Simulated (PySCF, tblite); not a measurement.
# CH₈FGe₂N: a rotation path, then NMR shifts on frames, part 2 of 2

tblite 0.8.0 and PySCF 2.14.0. Atoms count from 0.

**5. Shielding tensors: image 6, PBE0/pcSseg-1**

What the job is given:

```
{"job": {"kind": "nmr", "xc": "PBE0", "basis": "pcSseg-1", "pop": false}, "charge": 0, "multiplicity": 1}
F      1.613200    -2.138800    -0.028500
C      2.175100    -0.901900    -0.252200
Ge     0.878900     0.511000     0.292400
N     -0.718800     0.159200    -0.480500
Ge    -2.387600     0.429300     0.180000
H      3.100000    -0.864000     0.327000
H      2.423800    -0.854600    -1.316100
H      0.659000     0.558000     1.775700
H      1.418500     1.851100    -0.165100
H     -0.675600    -0.259700    -1.396200
H     -2.582700    -0.367600     1.434300
H     -3.336600    -0.004300    -0.891300
H     -2.571600     1.882600     0.502700
```

Level: GIAO PBE0/pcSseg-1 NMR shielding, non-relativistic, gas phase.

Standard output:

```text
coarse grid: 50208 points
cycle   1  E = -4350.1778342609  dE = -1.022e+00  |g| = 1.307e+00  |ddm| = 3.380e+00
cycle   2  E = -4350.0500045633  dE =  1.278e-01  |g| = 1.485e+00  |ddm| = 1.366e+00
cycle   3  E = -4350.2998211011  dE = -2.498e-01  |g| = 2.468e-01  |ddm| = 9.844e-01
cycle   4  E = -4350.3110301998  dE = -1.121e-02  |g| = 8.433e-02  |ddm| = 2.234e-01
cycle   5  E = -4350.3121303521  dE = -1.100e-03  |g| = 1.181e-02  |ddm| = 6.580e-02
cycle   6  E = -4350.3121532569  dE = -2.290e-05  |g| = 4.716e-03  |ddm| = 1.078e-02
cycle   7  E = -4350.3121561675  dE = -2.911e-06  |g| = 7.595e-04  |ddm| = 2.797e-03
final grid: 102856 points
cycle   8  E = -4350.3121505965  dE =  2.642e-09  |g| = 9.760e-04  |ddm| = 1.832e-03
cycle   9  E = -4350.3121504153  dE =  1.812e-07  |g| = 1.416e-03  |ddm| = 1.593e-03
cycle  10  E = -4350.3121507840  dE = -3.687e-07  |g| = 1.076e-04  |ddm| = 9.171e-04
cycle  11  E = -4350.3121507867  dE = -2.661e-09  |g| = 2.907e-05  |ddm| = 1.133e-04
cycle  12  E = -4350.3121507869  dE = -1.646e-10  |g| = 4.536e-06  |ddm| = 2.263e-05
converged SCF energy = -4350.3121507869

GIAO shielding tensors (ppm)
atom      isotropic    diamagn.    paramagn.     s11        s22        s33       span
  0 F      467.921     474.941      -7.020    409.969    486.593    507.200     97.231
  1 C      106.019     245.325    -139.306     56.398     85.877    175.782    119.384
  2 Ge    1406.381    2755.492   -1349.111   1298.505   1348.254   1572.385    273.880
  3 N      295.437     330.214     -34.777    251.303    288.727    346.281     94.979
  4 Ge    1466.739    2754.964   -1288.225   1320.247   1421.782   1658.188    337.941
  5 H       26.592      27.855      -1.263     22.037     26.763     30.975      8.937
  6 H       26.598      28.860      -2.262     21.539     26.865     31.391      9.853
  7 H       27.058      29.690      -2.632     20.130     23.240     37.804     17.673
  8 H       26.855      29.083      -2.228     19.662     22.029     38.874     19.211
  9 H       32.942      35.000      -2.058     20.610     30.855     47.361     26.750
 10 H       27.132      28.843      -1.711     19.683     23.128     38.585     18.902
 11 H       27.196      28.396      -1.201     20.235     22.644     38.709     18.474
 12 H       27.157      28.528      -1.371     19.751     22.912     38.806     19.055
```

It took 20 s on 1 thread of Arm Neoverse V1, shared host; peak memory 0.9 GiB.

Key values: δ C1 80.9, F0 -297.0, Ge2 -75, Ge4 -136, H5 5.13, H6 5.12 ppm.

**6. Nuclear shieldings: image 7, PBE0/pcSseg-1**

What the job is given:

```
{"job": {"kind": "nmr", "xc": "PBE0", "basis": "pcSseg-1", "pop": false}, "charge": 0, "multiplicity": 1}
F      1.763700    -2.112300    -0.298100
C      2.219100    -0.813300    -0.361200
Ge     0.846400     0.383700     0.439800
N     -0.739700    -0.059600    -0.310000
Ge    -2.400200     0.534800     0.113500
H      3.172000    -0.785000     0.170400
H      2.397300    -0.593100    -1.417400
H      0.742300     0.234000     1.934100
H      1.200200     1.824100     0.137900
H     -0.683600    -0.692500    -1.091800
H     -2.751500     0.125400     1.512400
H     -3.334800    -0.077900    -0.879900
H     -2.435600     2.032100     0.032500
```

With the program's defaults for keys left out, this is: GIAO PBE0/pcSseg-1 NMR shielding, non-relativistic, gas phase.

Standard output:

```text
coarse grid: 50208 points
cycle   1  E = -4350.1780040986  dE = -1.020e+00  |g| = 1.307e+00  |ddm| = 3.382e+00
cycle   2  E = -4350.0498529812  dE =  1.282e-01  |g| = 1.485e+00  |ddm| = 1.372e+00
cycle   3  E = -4350.3000002883  dE = -2.501e-01  |g| = 2.456e-01  |ddm| = 9.920e-01
cycle   4  E = -4350.3110976299  dE = -1.110e-02  |g| = 8.387e-02  |ddm| = 2.245e-01
cycle   5  E = -4350.3121784633  dE = -1.081e-03  |g| = 1.178e-02  |ddm| = 6.541e-02
cycle   6  E = -4350.3122013242  dE = -2.286e-05  |g| = 4.693e-03  |ddm| = 1.064e-02
cycle   7  E = -4350.3122042093  dE = -2.885e-06  |g| = 7.526e-04  |ddm| = 2.790e-03
final grid: 102856 points
cycle   8  E = -4350.3121407160  dE = -3.974e-10  |g| = 9.422e-04  |ddm| = 1.956e-03
cycle   9  E = -4350.3121405487  dE =  1.673e-07  |g| = 1.360e-03  |ddm| = 1.596e-03
cycle  10  E = -4350.3121408936  dE = -3.449e-07  |g| = 1.090e-04  |ddm| = 9.108e-04
cycle  11  E = -4350.3121408963  dE = -2.722e-09  |g| = 2.891e-05  |ddm| = 1.115e-04
cycle  12  E = -4350.3121408964  dE = -1.519e-10  |g| = 4.273e-06  |ddm| = 2.248e-05
converged SCF energy = -4350.3121408964

GIAO shielding tensors (ppm)
atom      isotropic    diamagn.    paramagn.     s11        s22        s33       span
  0 F      472.794     474.724      -1.930    414.185    489.080    515.118    100.933
  1 C      106.198     245.344    -139.146     56.113     85.907    176.574    120.461
  2 Ge    1411.092    2755.606   -1344.514   1315.277   1341.715   1576.285    261.007
  3 N      297.490     330.760     -33.271    254.845    293.444    344.179     89.334
  4 Ge    1469.538    2754.873   -1285.334   1319.237   1426.891   1662.487    343.250
  5 H       26.470      27.782      -1.312     21.830     26.627     30.953      9.123
  6 H       26.479      28.921      -2.443     21.351     26.782     31.303      9.952
  7 H       26.856      29.460      -2.603     19.904     22.450     38.216     18.312
  8 H       26.929      29.411      -2.482     19.902     22.219     38.667     18.765
  9 H       32.678      35.295      -2.617     19.902     31.052     47.080     27.178
 10 H       27.168      28.650      -1.482     19.835     22.888     38.781     18.945
 11 H       27.205      28.348      -1.143     20.202     22.693     38.719     18.517
 12 H       27.172      28.596      -1.424     19.859     22.905     38.753     18.894
```

It took 20 s on 1 thread of Arm Neoverse V1, shared host; peak memory 0.9 GiB.

Key values: δ C1 80.7, F0 -301.8, Ge2 -80, Ge4 -139, H5 5.25, H6 5.24 ppm.

**7. Shielding tensors: image 8, PBE0/pcSseg-1**

What the job is given:

```
{"job": {"kind": "nmr", "xc": "PBE0", "basis": "pcSseg-1", "pop": false}, "charge": 0, "multiplicity": 1}
F      2.096000    -2.043900    -0.161200
C      2.228500    -0.702600    -0.467400
Ge     0.810400     0.264400     0.534100
N     -0.762600    -0.179200    -0.263400
Ge    -2.365200     0.636900     0.005200
H      3.241800    -0.413800    -0.184100
H      2.120200    -0.614100    -1.550900
H      0.870200    -0.133000     1.989600
H      0.943900     1.756200     0.419800
H     -0.828600    -1.158800    -0.503000
H     -2.971800     0.342400     1.349800
H     -3.274900     0.143600    -1.075800
H     -2.112200     2.102300    -0.110400
```

Level: GIAO PBE0/pcSseg-1 NMR shielding, non-relativistic, gas phase.

Standard output:

```text
coarse grid: 50208 points
cycle   1  E = -4350.1807623057  dE = -1.030e+00  |g| = 1.305e+00  |ddm| = 3.376e+00
cycle   2  E = -4350.0529887567  dE =  1.278e-01  |g| = 1.482e+00  |ddm| = 1.357e+00
cycle   3  E = -4350.3012336197  dE = -2.482e-01  |g| = 2.491e-01  |ddm| = 9.806e-01
cycle   4  E = -4350.3127509559  dE = -1.152e-02  |g| = 8.526e-02  |ddm| = 2.268e-01
cycle   5  E = -4350.3138951943  dE = -1.144e-03  |g| = 1.291e-02  |ddm| = 6.776e-02
cycle   6  E = -4350.3139227218  dE = -2.753e-05  |g| = 4.855e-03  |ddm| = 1.130e-02
cycle   7  E = -4350.3139257949  dE = -3.073e-06  |g| = 7.834e-04  |ddm| = 2.895e-03
final grid: 102856 points
cycle   8  E = -4350.3139259692  dE =  8.205e-09  |g| = 9.372e-04  |ddm| = 1.705e-03
cycle   9  E = -4350.3139258176  dE =  1.515e-07  |g| = 1.329e-03  |ddm| = 1.543e-03
cycle  10  E = -4350.3139261465  dE = -3.289e-07  |g| = 1.155e-04  |ddm| = 8.733e-04
cycle  11  E = -4350.3139261496  dE = -3.030e-09  |g| = 2.950e-05  |ddm| = 1.200e-04
cycle  12  E = -4350.3139261497  dE = -1.710e-10  |g| = 4.347e-06  |ddm| = 2.263e-05
converged SCF energy = -4350.3139261497

GIAO shielding tensors (ppm)
atom      isotropic    diamagn.    paramagn.     s11        s22        s33       span
  0 F      470.288     473.972      -3.684    412.535    487.124    511.204     98.670
  1 C      102.087     246.118    -144.031     55.380     84.908    165.973    110.593
  2 Ge    1402.516    2755.759   -1353.243   1290.016   1356.719   1560.812    270.796
  3 N      285.120     329.226     -44.106    260.681    271.480    323.198     62.516
  4 Ge    1464.606    2755.062   -1290.456   1329.859   1402.896   1661.064    331.205
  5 H       26.499      27.989      -1.490     21.544     27.024     30.929      9.385
  6 H       26.458      29.388      -2.931     21.596     27.038     30.739      9.143
  7 H       26.658      29.189      -2.531     19.574     22.126     38.275     18.702
  8 H       27.171      29.893      -2.722     20.184     23.194     38.137     17.953
  9 H       32.571      34.730      -2.159     20.323     31.333     46.057     25.734
 10 H       27.036      28.390      -1.354     19.699     22.450     38.959     19.259
 11 H       27.131      28.370      -1.239     19.920     22.521     38.951     19.031
 12 H       27.446      29.050      -1.604     20.483     23.616     38.239     17.756
```

It took 20 s on 1 thread of Arm Neoverse V1, shared host; peak memory 0.89 GiB.

In short: δ C1 84.8, F0 -299.3, Ge2 -72, Ge4 -134, H6 5.26, H5 5.22 ppm.

**8. Side by side: NMR shifts**

Shifts (ppm) of some atoms, chosen among heavy atoms and hydrogens apart, with basis size and wall time:

```
  frame    C1    H7     H9      F0  Ge2   Ge4     N3  functions  time
image 0  82.0  5.13  -1.24  -293.5  -89  -129  -25.2        173  27 s
image 3  85.3  4.58  -0.87  -296.4  -83  -130  -17.0        173  20 s
image 6  80.9  4.66  -1.23  -297.0  -75  -136  -27.7        173  20 s
image 7  80.7  4.86  -0.96  -301.8  -80  -139  -29.8        173  20 s
image 8  84.8  5.06  -0.85  -299.3  -72  -134  -17.4        173  20 s
```

**9. Results**

The summary covers parts 1 to 2.

```
                                          quantity                                                value
                                           barrier                   0.123 eV (2.8 kcal/mol) at image 6
                             end to end (GFN2-xTB)                                             0.064 eV
   13C shifts against TMS (PBE0/pcSseg-1, image 0)                                             82.0 ppm
    1H shifts against TMS (PBE0/pcSseg-1, image 0)  5.46, 5.34, 5.13, 4.77, 4.56, 4.50, 4.39, -1.24 ppm
 19F shifts against CFCl3 (PBE0/pcSseg-1, image 0)                                           -293.5 ppm
73Ge shifts against GeMe4 (PBE0/pcSseg-1, image 0)                                        -89, -129 ppm
   15N shifts against NH3 (PBE0/pcSseg-1, image 0)                                            -25.2 ppm
             surface potential, least and greatest                                   -0.96 V and 1.42 V
                         range of the shift of Ge2                                       -89 to -72 ppm
```

**Reading.** Along the band the dihedral turns by 162°, and the top (dihedral 145°) lies 2.8 kcal/mol above the start (GFN2-xTB, rough), so at room temperature this motion is fast. The top was not checked by a frequency run. Shifts at one fixed geometry are not the observed spectrum, which averages over the motion. In the first frame run (image 0): Shielding is most anisotropic at Ge4 (span 302 ppm, paramagnetic term -1296 ppm). In ppm, Ge2 moves most: its shift spreads over 18 ppm, from -89 (image 0) to -72 (image 8). Spin-orbit coupling is left out, which matters for shieldings and couplings at and beside the heavy atoms.
